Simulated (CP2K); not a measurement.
Crystal: WAu.

```
W Au
1.0
     3.88623    0.00000    0.00000
     1.94311    3.36557    0.00000
     1.94311    1.12186    3.17309
W Au
1 1
Direct
  0.00000 0.00000 0.00000
  0.75000 0.75000 0.75000
```

The cell was built by a generator and needn't be a form met in nature.

Base run:

```yaml
Program: CP2K 2026.2
Functional: PBE
Potentials_or_basis: POTENTIAL_UZH W GTH-PBE0-q14, Au GTH-PBE0-q11; DZVP-MOLOPT-SR-GTH basis
Density_cutoff: 6123 eV
k_mesh: 8 × 8 × 8
Occupations: fermi-dirac, width 0.05 eV
Spin: no spin polarisation
```

Its results: band gap on the k mesh none (metal or under the smearing width); pressure 38.7 GPa.

Task: The run is repeated on the same cell with these changes: potentials or basis from POTENTIAL_UZH W GTH-PBE0-q14, Au GTH-PBE0-q11; DZVP-MOLOPT-SR-GTH basis to GTH_POTENTIALS W GTH-PBE-q14, Au GTH-PBE-q11; DZVP-MOLOPT-SR-GTH basis; potentials from W GTH-PBE0-q14 of POTENTIAL_UZH, Au GTH-PBE0-q11 of POTENTIAL_UZH to W GTH-PBE-q14 of GTH_POTENTIALS, Au GTH-PBE-q11 of GTH_POTENTIALS. What comes out?

Result: Band gap on the k mesh none (metal or under the smearing width); pressure 36.3 GPa.

Caveats: the pressure on the cell as given is tens of GPa; the basis of atomic orbitals isn't converged, which shifts pressures, moduli and gaps.

Of two timed runs behind this (PBE single point; inputs of 2 atoms), the shorter took 45 s of wall time and the longer 51 s, on one thread of Arm Neoverse V2. Launch command: `OMP_NUM_THREADS=1 cp2k.psmp -i wau_scf.inp -o wau_scf.out`. The hosts were shared with other jobs.
